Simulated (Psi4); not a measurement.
# IBr (iodine monobromide): B2PLYP/def2-TZVP (core potential, density fitting for correlation)

What is the vertical singlet–triplet gap of IBr (iodine monobromide) at B2PLYP/def2-TZVP (core potential, density fitting for correlation)? 

The results are computed with Psi4 1.11.

4 further runs of the same task are left out: 2 that didn't finish, 2 set aside as unsound or not needed.

## Step 1: Starting point

IBr has 2 atoms, charge 0, and is taken as a singlet. SMILES: `BrI`. The coordinates come from a PBE0-D4/def2-TZVP relaxation.

Bond lengths: Br1–I2 2.464 Å.

## Step 2: A single-point energy at B2PLYP/def2-TZVP (core potential, density fitting for correlation)

File calc.inp:

```
memory 1.6 GB

molecule {
  Br     0.000000     0.000000    -0.002890
  I      0.000000     0.000000     2.460860
  symmetry c1
}

set {
  puream               true
  e_convergence        1e-09
  d_convergence        1e-08
  scf_type             pk
  dft_radial_points    99
  dft_spherical_points 590
  num_frozen_docc      13
}

result = energy('b2plyp/def2-TZVP')
```

On the command line:

```console
psi4 -n 1 calc.inp calc.out
```

calc.out:

```text
[...]
    !!!  WARNING: ECP capability is in beta. Please check occupations closely.  !!!
[...]
  Running in c1 symmetry.
[...]
  Nuclear repulsion =  187.937111856418085
[...]
  Multiplicity = 1
[...]
  Nalpha       = 30
  Nbeta        = 30
[...]
    Number of basis functions: 98
[...]
   @RKS iter   1: -2870.73787014639811   -3.83519e+00   1.47656e-02 DIIS/ADIIS
[...]
   @RKS iter  11: -2871.07803672668479   -5.00222e-12   2.70960e-09 DIIS
[...]
    Orbital Energies [Eh]
    ---------------------
    Doubly Occupied:
       1A   -485.884080     2A    -63.635402     3A    -57.259771
       4A    -57.256212     5A    -57.256212     6A     -9.196432
       7A     -7.254682     8A     -6.937345     9A     -6.925024
      10A     -6.925024    11A     -5.212123    12A     -5.195568
      13A     -5.195568    14A     -2.897299    15A     -2.893223
      16A     -2.893223    17A     -2.881760    18A     -2.881759
      19A     -2.113866    20A     -2.107992    21A     -2.107992
      22A     -2.092570    23A     -2.092570    24A     -0.913372
      25A     -0.770801    26A     -0.445453    27A     -0.400668
      28A     -0.400668    29A     -0.315573    30A     -0.315573
[...]
  @RKS Final Energy: -2871.07803672668479
   => Energetics <=
    Nuclear Repulsion Energy =            187.9371118564180847
    One-Electron Energy =               -4474.6514502807522149
    Two-Electron Energy =                1469.7087802333346644
    DFT Exchange-Correlation Energy =     -54.0724785356853204
    Empirical Dispersion Energy =           0.0000000000000000
    VV10 Nonlocal Energy =                  0.0000000000000000
    Total Energy =                      -2871.0780367266852409
[...]
 Multipole Moments:
 ------------------------------------------------------------------------------------
     Multipole            Electronic (a.u.)      Nuclear  (a.u.)        Total (a.u.)
 ------------------------------------------------------------------------------------
 L = 1.  Multiply by 2.5417464519 to convert [e a0] to [Debye]
 Dipole X            :          0.0000001            0.0000000            0.0000001
 Dipole Y            :         -0.0000000            0.0000000           -0.0000000
 Dipole Z            :         56.1497811          -55.8431594            0.3066217
 Magnitude           :                                                    0.3066217
[...]
```


## Step 3: The triplet

File calc.py:

```python
import psi4

psi4.set_memory('1600 MB')
psi4.set_num_threads(1)
psi4.core.set_output_file('run.log', False)

geom = psi4.geometry("""
0 3
Br     0.000000     0.000000    -0.002890
I      0.000000     0.000000     2.460860
symmetry c1
""")

options = {'basis': 'def2-TZVP', 'reference': 'uks', 'puream': True, 'e_convergence': 1e-09, 'd_convergence': 1e-08, 'scf_type': 'pk', 'dft_radial_points': 99, 'dft_spherical_points': 590, 'num_frozen_docc': 13, 'maxiter': 100}
psi4.set_options(options)

e, wfn = psi4.energy("b2plyp", return_wfn=True)
print(f'total energy {e:.8f} hartree = {e * 27.211386:.5f} eV')
```

On the command line:

```console
python calc.py
```

run.log:

```text
[...]
    !!!  WARNING: ECP capability is in beta. Please check occupations closely.  !!!
[...]
  Running in c1 symmetry.
[...]
  Nuclear repulsion =  187.937111856418085
[...]
  Multiplicity = 3
[...]
  Nalpha       = 31
  Nbeta        = 29
[...]
    Number of basis functions: 98
[...]
   @UKS iter   1: -2870.65034866115866   -3.74767e+00   1.49284e-02 ADIIS/DIIS
[...]
   @UKS iter  14: -2871.00332713301077   -3.63798e-12   1.96342e-09 DIIS
[...]
   @S^2 Observed:                2.011277472E+00
[...]
    Orbital Energies [Eh]
    ---------------------
    Alpha Occupied:
       1A   -485.863911     2A    -63.615763     3A    -57.239838
       4A    -57.238919     5A    -57.236074     6A     -9.179788
       7A     -7.266618     8A     -6.917529     9A     -6.914864
      10A     -6.906725    11A     -5.219549    12A     -5.215266
      13A     -5.203855    14A     -2.877098    15A     -2.876610
      16A     -2.870784    17A     -2.868991    18A     -2.867568
      19A     -2.122963    20A     -2.121847    21A     -2.112701
      22A     -2.109262    23A     -2.107385    24A     -0.926745
      25A     -0.808886    26A     -0.478899    27A     -0.427782
      28A     -0.402448    29A     -0.354095    30A     -0.325434
      31A     -0.241769
[...]
  @UKS Final Energy: -2871.00332713301077
   => Energetics <=
    Nuclear Repulsion Energy =            187.9371118564180847
    One-Electron Energy =               -4474.9995111379685113
    Two-Electron Energy =                1470.1399232945523181
    DFT Exchange-Correlation Energy =     -54.0808511460121935
    Empirical Dispersion Energy =           0.0000000000000000
    VV10 Nonlocal Energy =                  0.0000000000000000
    Total Energy =                      -2871.0033271330107709
[...]
 Multipole Moments:
 ------------------------------------------------------------------------------------
     Multipole            Electronic (a.u.)      Nuclear  (a.u.)        Total (a.u.)
 ------------------------------------------------------------------------------------
 L = 1.  Multiply by 2.5417464519 to convert [e a0] to [Debye]
 Dipole X            :         -0.0000001            0.0000000           -0.0000001
 Dipole Y            :          0.0000000            0.0000000            0.0000000
 Dipole Z            :         56.3331864          -55.8431594            0.4900270
 Magnitude           :                                                    0.4900270
[...]
```

The script printed:

```text
total energy -2871.24258955 hartree = -78130.49040 eV
```


## Step 4: Results

Level: B2PLYP/def2-TZVP (core potential, density fitting for correlation), 13 core orbitals frozen.

```
                                                         quantity           value
                                            singlet: total energy  -2871.31865 Eh
                       singlet: HOMO energy (SCF part's orbitals)        -8.59 eV
                       singlet: LUMO energy (SCF part's orbitals)        -2.31 eV
                     singlet: HOMO–LUMO gap (SCF part's orbitals)         6.28 eV
                                            triplet: total energy  -2871.24259 Eh
triplet: HOMO energy (SCF part's orbitals) (highest over α and β)        -6.58 eV
 triplet: LUMO energy (SCF part's orbitals) (lowest over α and β)        -4.36 eV
                                                    triplet: ⟨S²⟩           2.011
                 vertical energy of the triplet above the singlet        2.070 eV
```

What this shows: At this shape the triplet lies 2.07 eV (200 kJ/mol) above the singlet.

Cost: of two timed runs behind this (inputs of 2 atoms), the shorter needed 5.1 s of wall time and the longer 7.5 s, on one thread of Intel Xeon 6975P-C (Granite Rapids). The hosts were shared with other jobs.
